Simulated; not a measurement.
# AcAgGe (BaPtSb type): from the first guess to the electronic structure, part 2 of 2

What volume does AcAgGe (BaPtSb type) take, and is it a metal or an insulator at this level? The pressure is brought towards zero step by step, and the electronic structure follows. The start comes from a prototype table, not from a measured structure.

DFT PBEsol, scalar-relativistic, plane waves, PAW. The steps go on from the part before.

### Step 5. Next volume: 25.465 Å³/atom, shape and atoms relaxed (PBEsol, 6×6×4 mesh)

File input.yaml:

```yaml
crystal:
  lattice:
    - [4.4918899083, 0.0, 0.0]
    - [-2.2459449541, 3.8900907716, 0.0]
    - [0.0, 0.0, 4.3720300805]
  atoms:
    - { symbol: Ac, position: [0.0, 0.0, 0.0] }
    - { symbol: Ag, position: [0.6666666667, 0.3333333333, 0.5] }
    - { symbol: Ge, position: [0.3333333333, 0.6666666667, 0.5] }
basis:
  ecutwfc: 600
  ecutrho_ratio: 5
kpoints:
  mp_grid: { grid: [6, 6, 4] }
hamiltonian:
  xc: pbesol
scf:
  occupations: { method: gaussian, width: 0.05 }
output:
  forces: true
  stress: true
  eigenvalues: true
relax:
  f_tol: 0.04
  max_steps: 40
  cell: { stress_tol: 0.4, fix: [volume] }
```

Log (excerpt; [...] marks lines left out):

```text
Warning: RAYON_NUM_THREADS=4 ignored (pool sized by the plan → 4); use --threads N
[...]
Pseudopotentials: kind: paw
Pseudopotential: Ac, paw, valence charge 21, recommended cutoff 590 eV (normal), Ac.paw
Pseudopotential: Ag, paw, valence charge 19, recommended cutoff 420 eV (normal), Ag.paw
Pseudopotential: Ge, paw, valence charge 14, recommended cutoff 420 eV (normal), Ge.paw
Functional definition: PBEsol
[...]
Crystal: 3 atoms, lattice volume = 76.396 Å³
Basis set: ecut = 600 eV, 2567 PW (Γ), exchange–correlation on 90×90×80 points (8 copies of the dense FFT grid, shifted against one another)
Bands: 33, of which v1, the nominal top of the filled ones, is band 27 counted from 1 (26 counted from 0)
Symmetry: 12 space group operations
Space group: P-6m2 (ITA 187), of the structure as read, at distance tolerance 4.2e-5 Å
k-points: 21 of 144 (time reversal used)
[...]
  atom   1  Ac     0.00000000     0.00000000    -0.00000000
  atom   2  Ag     0.00000000    -0.00000000    -0.00000000
  atom   3  Ge    -0.00000000     0.00000000     0.00000000
[...]
--- Stress (GPa, compression-positive) ---
       -0.064155      -0.000000       0.000000
       -0.000000      -0.064155       0.000000
        0.000000       0.000000      -0.446008
  P = ⅓ Tr σ = -0.1914 GPa (-1.914 kbar)
--- Band table (eV; the first three rows and the last of 21) ---
[...]
--- Relaxed structure (1 steps of the walk, 1 accepted, 1 SCFs on fresh bases) ---
  F+E_penalty+E_count = -27635.85892604 eV   max|allowed force component| = 3.022e-16 eV/Å   (the final SCF, on the basis selected at the relaxed cell)
  cell:  # Å, volume = 76.3962 Å³
    - [4.491889908305339, -2.8867636584038828e-11, 0.0]
    - [-2.2459449541276695, 3.89009077160981, 0.0]
    - [0.0, 0.0, 4.3720300805]
  atoms:
    - { symbol: Ac, position: [0.0, 0.0, 0.0] }
    - { symbol: Ag, position: [0.6666666666666666, 0.3333333333333333, 0.5000000000000001] }
    - { symbol: Ge, position: [0.3333333333333333, 0.6666666666666665, 0.5000000000000001] }
```

Run time: 8.2 s. Hardware: 4 threads of an x86-64 CPU, shared host; peak memory 0.63 GiB.

Relaxation path:

```tsv
step	energy from step 1 (meV/atom)	largest force component (eV/Å)	pressure (GPa)	volume (Å³/atom)
1	0.0	0.000	-0.19	25.465
2	0.0	0.000	-0.19	25.465
```

Step 1 is the start. Step 2 repeats the geometry before it on a plane-wave basis chosen anew for the final cell, which leaves the energy as it was.

In short: volume 25.465 Å³/atom, pressure -0.19 GPa, no gap.

### Step 6. The same volume on a finer mesh, shape and atoms relaxed

Changes to input.yaml since step 5:

```diff
@@ -13,3 +13,3 @@
 kpoints:
-  mp_grid: { grid: [6, 6, 4] }
+  mp_grid: { grid: [8, 8, 8] }
 hamiltonian:
@@ -23,4 +23,4 @@
 relax:
-  f_tol: 0.04
+  f_tol: 0.01
   max_steps: 40
-  cell: { stress_tol: 0.4, fix: [volume] }
+  cell: { stress_tol: 0.1, fix: [volume] }
```

Log (excerpt; [...] marks lines left out):

```text
Warning: RAYON_NUM_THREADS=4 ignored (pool sized by the plan → 4); use --threads N
[...]
[... 5 set-up lines as earlier in the session ...]
[...]
Crystal: 3 atoms, lattice volume = 76.396 Å³
Basis set: ecut = 600 eV, 2567 PW (Γ), exchange–correlation on 90×90×80 points (8 copies of the dense FFT grid, shifted against one another)
Bands: 33, of which v1, the nominal top of the filled ones, is band 27 counted from 1 (26 counted from 0)
[... 2 set-up lines as earlier in the session ...]
k-points: 50 of 512 (time reversal used)
[...]
  atom   1  Ac     0.00000000    -0.00000000    -0.00000000
  atom   2  Ag     0.00000000    -0.00000000    -0.00000000
  atom   3  Ge    -0.00000000     0.00000000     0.00000000
[...]
--- Stress (GPa, compression-positive) ---
       -0.202867       0.000000       0.000000
        0.000000      -0.202867       0.000000
        0.000000       0.000000      -0.237106
  P = ⅓ Tr σ = -0.2143 GPa (-2.143 kbar)
--- Band table (eV; the first three rows and the last of 50) ---
[...]
--- Relaxed structure (1 steps of the walk, 1 accepted, 1 SCFs on fresh bases) ---
  F+E_penalty+E_count = -27635.88002789 eV   max|allowed force component| = 2.806e-16 eV/Å   (the final SCF, on the basis selected at the relaxed cell)
  cell:  # Å, volume = 76.3962 Å³
    - [4.491889908305339, -2.8867636584038828e-11, 0.0]
    - [-2.2459449541276695, 3.89009077160981, 0.0]
    - [0.0, 0.0, 4.3720300805]
  atoms:
    - { symbol: Ac, position: [0.0, 0.0, 0.0] }
    - { symbol: Ag, position: [0.6666666666666666, 0.3333333333333333, 0.5000000000000001] }
    - { symbol: Ge, position: [0.3333333333333333, 0.6666666666666665, 0.5000000000000001] }
```

Run time: 17 s. Hardware: 4 threads of an x86-64 CPU, shared host; peak memory 0.7 GiB.

How the relaxation went:

```tsv
step	energy from step 1 (meV/atom)	largest force component (eV/Å)	pressure (GPa)	volume (Å³/atom)
1	0.0	0.000	-0.21	25.465
2	0.0	0.000	-0.21	25.465
```

Step 1 is the start. Step 2 repeats the geometry before it on a plane-wave basis chosen anew for the final cell, which leaves the energy as it was. The run keeps the 12 symmetry operations that it found, so it can't reach a distortion that breaks them.

Result: volume 25.465 Å³/atom, pressure -0.21 GPa, no gap.

### Step 7. Volume 25.364 Å³/atom, shape and atoms relaxed

Changes to input.yaml since step 6:

```diff
@@ -2,5 +2,5 @@
   lattice:
-    - [4.4918899083, 0.0, 0.0]
-    - [-2.2459449541, 3.8900907716, 0.0]
-    - [0.0, 0.0, 4.3720300805]
+    - [4.4858927184, 0.0, 0.0]
+    - [-2.2429463592, 3.8848970528, 0.0]
+    - [0.0, 0.0, 4.3661929172]
   atoms:
```

Log (excerpt; [...] marks lines left out):

```text
Warning: RAYON_NUM_THREADS=4 ignored (pool sized by the plan → 4); use --threads N
[...]
[... 5 set-up lines as earlier in the session ...]
[...]
Crystal: 3 atoms, lattice volume = 76.091 Å³
Basis set: ecut = 600 eV, 2567 PW (Γ), exchange–correlation on 90×90×80 points (8 copies of the dense FFT grid, shifted against one another)
Bands: 33, of which v1, the nominal top of the filled ones, is band 27 counted from 1 (26 counted from 0)
[... 2 set-up lines as earlier in the session ...]
k-points: 50 of 512 (time reversal used)
[...]
--- Forces (eV/Å), atoms counted from 1 ---
  atom   1  Ac    -0.00000000     0.00000000     0.00000000
  atom   2  Ag     0.00000000     0.00000000     0.00000000
  atom   3  Ge     0.00000000    -0.00000000     0.00000000
[...]
--- Stress (GPa, compression-positive) ---
        0.119643       0.000000       0.000000
        0.000000       0.119643       0.000000
        0.000000       0.000000       0.012525
  P = ⅓ Tr σ = 0.0839 GPa (0.839 kbar)
--- Band table (eV; the first three rows and the last of 50) ---
[...]
--- Relaxed structure (1 steps of the walk, 1 accepted, 1 SCFs on fresh bases) ---
  F+E_penalty+E_count = -27635.88015284 eV   max|allowed force component| = 1.234e-16 eV/Å   (the final SCF, on the basis selected at the relaxed cell)
  cell:  # Å, volume = 76.0907 Å³
    - [4.4858927184080635, 0.0, 0.0]
    - [-2.2429463592040317, 3.8848970527930162, 0.0]
    - [0.0, 0.0, 4.3661929172]
  atoms:
    - { symbol: Ac, position: [0.0, 0.0, 0.0] }
    - { symbol: Ag, position: [0.6666666666666666, 0.3333333333333333, 0.5] }
    - { symbol: Ge, position: [0.3333333333333333, 0.6666666666666666, 0.5] }
```

It took 16 s on 4 threads of an x86-64 CPU, shared host; peak memory 0.69 GiB.

The steps of the relaxation:

```tsv
step	energy from step 1 (meV/atom)	largest force component (eV/Å)	pressure (GPa)	volume (Å³/atom)
1	0.0	0.000	0.08	25.364
2	0.0	0.000	0.08	25.364
```

Step 1 is the start. Step 2 repeats the geometry before it on a plane-wave basis chosen anew for the final cell, which leaves the energy as it was. The run keeps the 12 symmetry operations that it found, so it can't reach a distortion that breaks them.

In short: volume 25.364 Å³/atom, pressure 0.08 GPa, a metal on this mesh.

### Step 8. The way to zero pressure

```tsv
step	level	mesh	relaxed	volume (Å³/atom)	pressure (GPa)
2	PBEsol	6×6×4	nothing	27.799	-4.41
3	PBEsol	6×6×4	shape, atoms	27.799	-5.36
4	PBEsol	6×6×4	shape, atoms	26.806	-3.55
5	PBEsol	6×6×4	shape, atoms	25.465	-0.19
6	PBEsol	8×8×8	shape, atoms	25.465	-0.21
7	PBEsol	8×8×8	shape, atoms	25.364	0.08
```

How the cell compares, before and after:

| cell as typed | before | after | change |
| --- | --- | --- | --- |
| a (Å) | 4.472 | 4.486 | +0.3 % |
| b (Å) | 4.472 | 4.486 | +0.3 % |
| c (Å) | 4.816 | 4.366 | -9.3 % |
| volume (Å³/atom) | 27.799 | 25.364 | -8.8 % |
| shortest distance (Å) | 2.582 | 2.590 | +0.3 % |
| space group | P-6m2 | P-6m2 | same |

### Step 9. A single point with the electronic structure

Changes to input.yaml since step 7:

```diff
@@ -14,2 +14,8 @@
   mp_grid: { grid: [8, 8, 8] }
+  band_path:
+    path:
+      - [[0.0, 0.0, 0.0], [0.5, 0.0, 0.0], [0.33333333, 0.33333333, 0.0], [0.0, 0.0, 0.0], [0.0, 0.0, 0.5], [0.5, 0.0, 0.5], [0.33333333, 0.33333333, 0.5], [0.0, 0.0, 0.5]]
+      - [[0.5, 0.0, 0.5], [0.5, 0.0, 0.0]]
+      - [[0.33333333, 0.33333333, 0.5], [0.33333333, 0.33333333, 0.0]]
+    npoints: 14
 hamiltonian:
@@ -18,2 +24,3 @@
   occupations: { method: gaussian, width: 0.05 }
+  n_extra_bands: 17
 output:
@@ -22,5 +29,5 @@
   eigenvalues: true
-relax:
-  f_tol: 0.01
-  max_steps: 40
-  cell: { stress_tol: 0.1, fix: [volume] }
+  populations: true
+  hubbard: { sites: [{ species: Ac, l: f }] }
+  dos: { projected: true, de: 0.02, nscf_kmesh: { grid: [12, 12, 12] } }
+  bader: false
```

Log:

```text
Warning: RAYON_NUM_THREADS=4 ignored (pool sized by the plan → 4); use --threads N
Ac: projections on atomic orbitals take those of the free atom [Xe 4f14] 5d10 5f0 6s2 6p6 6d1 7s2, of charge +0.00 (hamiltonian.pseudopotentials.projection_atoms); the dataset's partial waves leave at most 8.6e-6 of an orbital's norm unspanned inside its sphere
scf.n_extra_bands = 17 over 27 filled bands (N_el = 54.0): the run solves 44 bands
[... 8 set-up lines as earlier in the session ...]
Crystal: 3 atoms, lattice volume = 76.091 Å³
Basis set: ecut = 600 eV, 2567 PW (Γ), exchange–correlation on 90×90×80 points (8 copies of the dense FFT grid, shifted against one another)
Bands: 44, of which v1, the nominal top of the filled ones, is band 27 counted from 1 (26 counted from 0)
[... 2 set-up lines as earlier in the session ...]
k-points: 50 of 512 (time reversal used)
[... 13 set-up lines as earlier in the session ...]
SCF iter   1: F=—  HF=-27641.399551 eV  |F-HF|=—  |Δ(HF+E_count)|=         —  Δρ=1.79e-1  dr2=3.89e1  ethr=3.10e-3  ⟨swp⟩=9.2  Hψ=11224  notcnv=0  defer=199
preconditioner: auto → Kerker (q_TF=auto, 2.577 Å⁻¹)  [metal: Δε(μ)=0.011 eV  Ē_g=15.276 eV  σ=0.050 eV  W_gap=0.12  n_scr=20 (ndim 8)  ℏωp=24.8 eV  f_vac=0.000  D(μ)=4.43/eV (n_scr^D=46)]
SCF iter   2: F=—  HF=-27637.942386 eV  |F-HF|=—  |Δ(HF+E_count)|=    3.46e0  Δρ=8.87e-2  dr2=1.11e1  ethr=3.10e-3  ⟨swp⟩=2.1  Hψ=3968  notcnv=0  defer=542
preconditioner: auto → Resta (q_TF=auto, 2.577 Å⁻¹)  ε∞=3.3  [insulator: Δε(μ)=0.058 eV  Ē_g=16.228 eV  σ=0.050 eV  W_gap=0.58  n_scr=20 (ndim 8)  ℏωp=24.8 eV  f_vac=0.000  D(μ)=1.80/eV (n_scr^D=8)  ε∞_Penn≈3.3]
SCF iter   3: F=—  HF=-27636.259603 eV  |F-HF|=—  |Δ(HF+E_count)|=    1.68e0  Δρ=2.99e-2  dr2=1.45e0  ethr=3.10e-3  ⟨swp⟩=4.5  Hψ=3601  notcnv=0  defer=558
SCF iter   4: F=—  HF=-27635.949272 eV  |F-HF|=—  |Δ(HF+E_count)|=   3.10e-1  Δρ=1.22e-2  dr2=2.32e-1  ethr=2.68e-3  ⟨swp⟩=2.2  Hψ=3756  notcnv=0  defer=564
SCF iter   5: F=—  HF=-27635.883476 eV  |F-HF|=—  |Δ(HF+E_count)|=   6.58e-2  Δρ=3.17e-3  dr2=1.33e-2  ethr=4.29e-4  ⟨swp⟩=2.5  Hψ=2819  notcnv=0  defer=564
SCF iter   6: F=—  HF=-27635.880135 eV  |F-HF|=—  |Δ(HF+E_count)|=   3.34e-3  Δρ=4.83e-4  dr2=2.38e-4  ethr=2.46e-5  ⟨swp⟩=2.1  Hψ=3397  notcnv=0  defer=562
SCF iter   7: F=—  HF=-27635.880152 eV  |F-HF|=—  |Δ(HF+E_count)|=   1.71e-5  Δρ=9.14e-5  dr2=9.56e-6  ethr=4.40e-7  ⟨swp⟩=2.1  Hψ=2317  notcnv=0  defer=562
SCF iter   8: F=—  HF=-27635.880153 eV  |F-HF|=—  |Δ(HF+E_count)|=   3.29e-7  Δρ=1.51e-5  dr2=2.07e-7  ethr=1.77e-8  ⟨swp⟩=2.0  Hψ=2500  notcnv=0  defer=562
SCF iter   9: F=-27635.880153 eV  HF=-27635.880153 eV  |F-HF|=1.20e-8  |Δ(HF+E_count)|=   3.84e-8  Δρ=4.43e-6  dr2=1.73e-8  ethr=1.85e-10  ⟨swp⟩=13.9  Hψ=14909  notcnv=0
SCF 1 converged in 9 iterations: F = -27635.880153 eV  dr2 = 1.73e-8
NSCF: frozen V_eff on 129 k-points
NSCF: frozen V_eff on 133 k-points
SCF converged after 9 iterations
Free energy (F): -27635.880153 eV
Harris-Foulkes:  -27635.880153 eV  (|F-HF|=1.20e-8)
Internal energy: -27635.878434 eV  (E = F + TS)
E sigma→0 (E₀):  -27635.879294 eV
Entropy (-TS):   -0.001719 eV (-0.573 meV/atom)
Fermi energy:    13.891645 eV
--- Per-component energies (eV) ---
  E_band       = -990.957882
  E_kinetic    = 1036.526448
  E_local      = -8136.860552  (includes V_loc(G=0)·N_el)
  E_nonlocal   = 1134.264725
  E_hartree    = 3329.894956
  E_xc         = -873.850114
  E_vxc        = -524.822188  (∫ρ·V_xc dr)
  E_paw        = -17291.274331  (= ΣΔE_a)
  E_vpaw       = -1159.862240  (= ΣTr[D̂ρ^β])
  E_aug_tail   = 0.000720  (compensation charges beyond the density's cutoff)
  E_ewald      = -6836.058770
  E_core_change = 1.478484  (= ΣΔE_core)
  E_smearing   = -0.001719  (= −TS)
  E_closure    = 0.000000  (closes the sum)
  Σ components = -27635.880153   (vs F -27635.880153, Δ=0.00e0)
--- Forces (eV/Å), atoms counted from 1 ---
  atom   1  Ac     0.00000000     0.00000000     0.00000000
  atom   2  Ag    -0.00000000     0.00000000     0.00000000
  atom   3  Ge     0.00000000    -0.00000000     0.00000000
  max |Σ_I F_I| component: 8.33e-17 eV/Å
--- Stress (GPa, compression-positive) ---
        0.119453       0.000000       0.000000
       -0.000000       0.119453       0.000000
        0.000000       0.000000       0.012393
  P = ⅓ Tr σ = 0.0838 GPa (0.838 kbar)
--- Band table (eV; the first three rows and the last of 50) ---
  k-point 0: bands = ["-78.7272", "-60.4237", "-60.4237", "-60.4148", "-60.4081", "-60.4081", "-42.2237", "-42.2029", "-42.2029", "-21.2846", "-9.8539", "-9.8539", "-9.8236", "-9.8236", "-9.8184", "-0.9472", "-0.8895", "-0.8895", "4.4670", "8.3075", "8.3075", "8.5676", "8.8199", "8.8199", "13.5400", "13.5400", "13.9641", "14.0443", "14.5353", "17.6715", "17.6715", "17.6848", "17.6848", "18.3271", "19.1017", "19.1017", "19.4837", "19.4837", "19.7827", "20.0449", "21.5128", "21.9236", "21.9236", "22.3884"]
  k-point 1: bands = ["-78.7272", "-60.4237", "-60.4237", "-60.4148", "-60.4081", "-60.4081", "-42.2237", "-42.2029", "-42.2029", "-21.2830", "-9.8538", "-9.8538", "-9.8238", "-9.8238", "-9.8181", "-1.0362", "-0.8831", "-0.8831", "4.6403", "8.2806", "8.2806", "8.6230", "8.8208", "8.8208", "12.9743", "13.6591", "13.6591", "14.2895", "15.1672", "16.7811", "16.7811", "18.4032", "18.4032", "18.6605", "18.6817", "18.6817", "19.7853", "19.8556", "19.8556", "19.9746", "21.1670", "22.1774", "22.1774", "22.5630"]
  k-point 2: bands = ["-78.7272", "-60.4237", "-60.4237", "-60.4148", "-60.4081", "-60.4081", "-42.2238", "-42.2029", "-42.2029", "-21.2789", "-9.8537", "-9.8537", "-9.8242", "-9.8242", "-9.8173", "-1.2358", "-0.8677", "-0.8677", "5.0671", "8.2252", "8.2252", "8.7835", "8.8113", "8.8113", "11.7014", "14.0029", "14.0029", "14.9272", "15.7573", "16.0875", "16.0875", "17.5516", "17.5516", "18.5657", "19.2329", "19.2329", "19.7917", "19.9807", "20.2123", "20.2123", "21.1046", "23.0207", "23.0266", "23.0266"]
  k-point 49: bands = ["-78.7271", "-60.4237", "-60.4236", "-60.4147", "-60.4081", "-60.4081", "-42.2239", "-42.2031", "-42.2030", "-21.2588", "-9.8568", "-9.8546", "-9.8256", "-9.8239", "-9.8141", "-1.2626", "-1.1859", "-1.0703", "5.5514", "8.6289", "8.6817", "8.7992", "8.8471", "9.3842", "9.9474", "12.7038", "12.7227", "14.0155", "17.2820", "17.2997", "18.1645", "18.6238", "19.1349", "19.2052", "19.3565", "19.5866", "19.6423", "19.7393", "19.9141", "21.1051", "21.2002", "22.2547", "23.5736", "25.1026"]
--- Löwdin populations: 3 sites ---
  site symbol       q [e]
     0     Ac     21.1074
     1     Ag     18.2903
     2     Ge     14.4866
  spilling = 0.002142 (of n_electrons = 54.000000)
--- Occupation matrices: 1 shell (Löwdin-built; ε = 2.00e-2, provisional) ---
  Ac0 f_5F: site group D3h (-6m2)
  Ac0 f_5F -      Tr n = 0.2293  λ = 0.023 0.025 0.030 0.033 0.033 0.042 0.042  [7× z3 0.14 E''(0.29)]
  Tr n, λ and their labels are of the run-group-symmetrised matrices; stabiliser: 24 of 24 elements of G0×{1,Θ} (closed), max defect 5.7e-17 at τ = 4.2e-3
```

Wall time 34 s (4 threads of an x86-64 CPU, shared host); peak memory 0.94 GiB.

Read off: volume 25.364 Å³/atom, pressure 0.08 GPa, no gap.

Levels next to the Fermi level at the named points, in eV from the Fermi level:

```tsv
point	filled	empty
Γ	-5.07 -0.35 -0.35	0.07 0.15 0.64
M	-0.54 -0.47 -0.04	2.80 3.56 3.70
K	-4.25 -3.48 -3.32	0.09 1.09 2.13
A	-5.12 -4.60 -3.85	0.94 0.94 1.79
L	-3.26 -1.86 -1.53	0.21 2.92 4.42
H	-4.02 -1.15 -1.11	0.17 3.20 3.76
```

Bands that cross the Fermi level on the path (counted from 0), with the number of crossings: 25: 3, 26: 9, 27: 7.

Counts of states by energy window, in eV from the Fermi level:

```tsv
from	to	total	Ac 5f	Ag 4d	Ac 6d	Ge 4p
-7	-6	0.00	0.00	0.00	0.00	0.00
-6	-5	6.30	0.04	5.56	0.16	0.38
-5	-4	3.70	0.02	3.30	0.10	0.05
-4	-3	1.14	0.04	0.18	0.25	0.31
-3	-2	0.85	0.04	0.10	0.19	0.28
-2	-1	1.78	0.09	0.11	0.47	0.84
-1	0	2.15	0.12	0.12	0.69	1.06
0	1	1.76	0.12	0.07	1.14	0.22
1	2	0.59	0.09	0.02	0.34	0.06
2	3	2.39	0.51	0.07	1.12	0.25
3	4	2.81	0.90	0.05	1.17	0.22
4	5	4.46	2.27	0.04	1.36	0.24
5	6	9.06	6.87	0.04	1.23	0.19
```

Below -7 eV the file holds 2.0 more states, down to its end at -10 eV.

The projection uses the shells of the potentials' files: it has no valence p orbitals on Ac, Ag, so such weight is missing from the shares.

### Step 10. Outcome

This closing draws on all 2 parts. Changes of volume or cell count from the first structure of part 1.

| quantity | value |
| --- | --- |
| space group | P-6m2 (No. 187) |
| conventional cell | a = 4.486 Å, b = 4.486 Å, c = 4.366 Å, α = 90.00°, β = 90.00°, γ = 120.00° |
| volume | 25.364 Å³/atom |
| pressure | 0.08 GPa |
| gap | none (metal) |
| states at the Fermi level | about 2.1 (mean within 0.5 eV; 1.5 at the level itself) per eV per cell |

From the first run shown, the volume went from 27.80 to 25.36 Å³/atom (-8.8 %) in 6 runs, where the pressure is zero within 0.08 GPa. There is no gap at this level of theory; the largest share of the states at the Fermi level is Ac 6d (54 % of the projected weight, then Ge 4p with 27 %). Spin–orbit coupling is left out, though the cell holds Ac; in elements this heavy it can shift levels and gaps by tenths of an eV.
